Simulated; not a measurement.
**Y3Mg on several prototypes: ranking of structure types by relaxed energy**

Aim: a ranking of structure types by relaxed energy, for Y3Mg on several prototypes, run from a script.

All numbers are computed with an electronic-structure code through its Python package. Level of theory: DFT r2SCAN, plane waves, PAW.

## (1) The system

Y3Mg Fm-3m: Symmetry: Fm-3m, No. 225, cubic system. The conventional cell has a = 7.840 Å, b = 7.840 Å, c = 7.840 Å, α = 90.00°, β = 90.00°, γ = 90.00°. Around Mg (site symmetry m-3m) lie 8 Y at 3.39 Å. Around Y (site symmetry m-3m) lie 8 Y at 3.39 Å. Y (site symmetry -43m) is surrounded by 4 Mg at 3.39 Å and 4 Y at 3.39 Å.

Y3Mg Pm-3m: The structure is cubic, space group Pm-3m (No. 221). Conventional cell: a = 5.390 Å, b = 5.390 Å, c = 5.390 Å, α = 90.00°, β = 90.00°, γ = 90.00°. Mg (site symmetry m-3m) is surrounded by 6 Y at 2.69 to 2.70 Å. Y (site symmetry 4/mmm) has 2 Mg at 2.69 Å as nearest neighbours.

The script holds or builds the structure itself.

## (2) The code

prototypes.py reads:

```python
# -*- coding: utf-8 -*-
"""Structural preference of Y3Mg among simple prototypes."""

import warnings

import dft as az
import numpy as np
import spglib


def fe3al(A, B, a):
    return (
        az.Lattice.fcc(a)
        .space_group(225)
        .atom(A, (0, 0, 0))
        .atom(B, (0.5, 0.5, 0.5))
        .atom(B, (0.25, 0.25, 0.25))
        .primitive()
    )


def reo3(A, B, a):
    return (
        az.Lattice.cubic(a)
        .space_group(221)
        .atom(A, (0, 0, 0))
        .atom(B, (0.5, 0, 0))
    )


def cu3au(first, second, a):
    return (
        az.Lattice.cubic(a)
        .space_group(221)
        .atom(first, (0, 0, 0))
        .atom(second, (0, 0.5, 0.5))
    )


def run_phase(name, crystal):
    calc = crystal.calculation()
    calc = calc.functional(az.Functional.R2SCAN)
    calc = calc.basis(500).kpoints(spacing=0.33)
    calc = calc.occupations("cold", width=0.05)
    calc = calc.stress().band_table()
    calc = calc.relax(force_tolerance=0.03, cell=True)
    return calc.run(threads=1)


def space_group(outcome):
    sites = outcome.report["lattice"]["sites"]
    kinds = sorted({site["symbol"] for site in sites})
    cell = (outcome.lattice.cell_ang, [site["position_frac"] for site in sites], [kinds.index(site["symbol"]) for site in sites])
    return spglib.get_spacegroup(cell, symprec=0.01)


def pressure_gpa(outcome):
    return float(np.trace(outcome.report["stress_gpa"]) / 3)


def volume_per_atom(outcome):
    return abs(np.linalg.det(outcome.lattice.cell_ang)) / len(outcome.lattice.sites)


def main():
    # starting lattice constants are rough guesses; the relaxation finds the rest
    warnings.simplefilter("ignore", az.DeckWarning)

    phases = {}
    phases["Fe3Al"] = fe3al("Mg", "Y", 7.84)
    phases["ReO3"] = reo3("Mg", "Y", 5.39)
    phases["Cu3Au"] = cu3au("Mg", "Y", 4.94)

    done = {}
    for name, crystal in phases.items():
        done[name] = run_phase(name, crystal)
        print(f"{name}: {done[name].report['energy_sigma0_ev']:.4f} eV, {len(done[name].lattice.sites)} atoms")

    energy = {name: o.report["energy_sigma0_ev"] / len(o.lattice.sites) for name, o in done.items()}
    lowest = min(energy.values())
    rows = [(name, len(o.lattice.sites), 1000 * (energy[name] - lowest), space_group(o), pressure_gpa(o), volume_per_atom(o)) for name, o in done.items()]
    rows.sort(key=lambda row: row[2])
    print("     phase       atoms  dE (meV/atom)  space group     P (GPa)  V (A^3/atom)")
    for row in rows:
        print(f"{str(row[0]):>10}  {row[1]:10d}  {row[2]:13.1f}  {str(row[3]):>11}  {row[4]:10.2f}  {row[5]:12.3f}")
    print("order:", " < ".join(row[0] for row in rows))


if __name__ == "__main__":
    main()
```

## (3) What the engine is handed

The package turns the script's settings into the engine's input (first run):

```yaml
crystal:
  lattice:
    bravais: fcc
    a: 7.84
  space_group: 225
  atoms:
    - { symbol: Mg, position: [0.0, 0.0, 0.0] }
    - { symbol: "Y", position: [0.5, 0.5, 0.5] }
    - { symbol: "Y", position: [0.25, 0.25, 0.25] }
  reduce_to_primitive: true
basis:
  ecutwfc: 500.0
kpoints:
  mp_grid:
    kspacing: 0.33
hamiltonian:
  xc: r2scan
scf:
  occupations:
    method: cold
    width: 0.05
relax:
  f_tol: 0.03
  cell: {}
output:
  stress: true
  eigenvalues: true
```

## (4) Running it

Run with:

```console
python prototypes.py
```

Standard output:

```text
Fe3Al: -13505.3096 eV, 4 atoms
ReO3: -13501.0163 eV, 4 atoms
Cu3Au: -13505.5196 eV, 4 atoms
     phase       atoms  dE (meV/atom)  space group     P (GPa)  V (A^3/atom)
     Cu3Au           4            0.0  Pm-3m (221)       -0.01        30.386
     Fe3Al           4           52.5  Fm-3m (225)        0.00        30.427
      ReO3           4         1125.8  Pm-3m (221)       -0.00        47.556
order: Cu3Au < Fe3Al < ReO3
```

Run time: 2.3 min. Hardware: 1 thread of Arm Neoverse N1, shared host; peak memory 0.9 GiB.

## (5) Inputs of later runs

The engine's inputs for the other runs:

Run 2, against run 1:

```diff
@@ -3,3 +3,3 @@
-    bravais: fcc
-    a: 7.84
-  space_group: 225
+    bravais: cubic
+    a: 5.39
+  space_group: 221
@@ -8,3 +8 @@
-    - { symbol: "Y", position: [0.5, 0.5, 0.5] }
-    - { symbol: "Y", position: [0.25, 0.25, 0.25] }
-  reduce_to_primitive: true
+    - { symbol: "Y", position: [0.5, 0.0, 0.0] }
```

Run 3, against run 1:

```diff
@@ -3,3 +3,3 @@
-    bravais: fcc
-    a: 7.84
-  space_group: 225
+    bravais: cubic
+    a: 4.94
+  space_group: 221
@@ -8,3 +8 @@
-    - { symbol: "Y", position: [0.5, 0.5, 0.5] }
-    - { symbol: "Y", position: [0.25, 0.25, 0.25] }
-  reduce_to_primitive: true
+    - { symbol: "Y", position: [0.0, 0.5, 0.5] }
```

Lines on the test bed's own set-up are left out of the output.

A comment line of the script is reworded here; the code is as run.

## (6) What each run gave

From the records of these 3 runs:

| run | space group at the end | energy from run 3 (meV/atom) | final volume (Å³/atom) | SCF cycles in all | CPU time (s) |
| --- | --- | --- | --- | --- | --- |
| 1 | Fm-3m | 52.51 | 30.43 | 17 | 31 |
| 2 | Pm-3m | 1125.83 | 47.56 | 39 | 73 |
| 3 | Pm-3m | 0.00 | 30.39 | 16 | 29 |

Energies are extrapolated to zero smearing width, as in the script. 

## (7) How the relaxation of run 1 went

The steps of the relaxation:

| step | energy from step 1 (eV/cell) | largest force component (eV/Å) | pressure (GPa) | volume (Å³) |
| --- | --- | --- | --- | --- |
| 1 | 0.0000 | 0.0000 | 0.39 | 120.47 |
| 2 | -0.0013 | 0.0000 | 0.00 | 121.71 |
| 3 | -0.0015 | 0.0000 | 0.00 | 121.71 |

Step 1 is the start. Step 3 repeats the geometry before it on a plane-wave basis chosen anew for that cell, so its energy need not be comparable with the rows above.

Lengths and angles in the start's conventional setting:

|  | before | after | change |
| --- | --- | --- | --- |
| a (Å) | 7.840 | 7.867 | +0.3 % |
| b (Å) | 7.840 | 7.867 | +0.3 % |
| c (Å) | 7.840 | 7.867 | +0.3 % |
| volume (Å³/atom) | 30.12 | 30.43 | +1.0 % |
| shortest distance (Å) | 3.395 | 3.406 | +0.3 % |
| space group (0.01 Å) | Fm-3m | Fm-3m | same |

Forces and stress were held to the start's 48 operations: a distortion of lower symmetry was not tested.

## (8) How the relaxation of run 3 went

The steps of the relaxation:

| step | energy from step 1 (eV/cell) | largest force component (eV/Å) | pressure (GPa) | volume (Å³) |
| --- | --- | --- | --- | --- |
| 1 | 0.0000 | 0.0000 | 0.31 | 120.55 |
| 2 | -0.0008 | 0.0000 | -0.01 | 121.54 |
| 3 | -0.0010 | 0.0000 | -0.01 | 121.54 |

Step 1 is the start. Step 3 repeats the geometry before it on a plane-wave basis chosen anew for that cell, so its energy need not be comparable with the rows above.

|  | before | after | change |
| --- | --- | --- | --- |
| a (Å) | 4.940 | 4.954 | +0.3 % |
| b (Å) | 4.940 | 4.954 | +0.3 % |
| c (Å) | 4.940 | 4.954 | +0.3 % |
| volume (Å³/atom) | 30.14 | 30.39 | +0.8 % |
| shortest distance (Å) | 3.493 | 3.503 | +0.3 % |
| space group (0.01 Å) | Pm-3m | Pm-3m | same |

Forces and stress were held to the start's 48 operations: a distortion of lower symmetry was not tested.

## (9) Results

```
        quantity          value
   runs compared              3
          lowest  run 3 (Pm-3m)
next above it by  52.5 meV/atom
```

What this shows: Of those tried, run 3 (Pm-3m) is lowest; run 1 (Fm-3m) lies 52.5 meV/atom above it. In run 1, the volume grew by 1.0 % over 1 move, and the space group stayed Fm-3m. In run 3, the volume grew by 0.8 % over 1 move, and the space group stayed Pm-3m. What to keep in mind:
- For the metals among these cells the mesh is coarse, so their volumes and pressures are rough.
- Pressure is positive in compression.
- The cells are built on prototypes, so they need not be phases found in nature. Rows bear the name of their start, and a relaxation keeps or raises the symmetry. Differences under about 40 meV an atom lie within the error of mesh and functional.
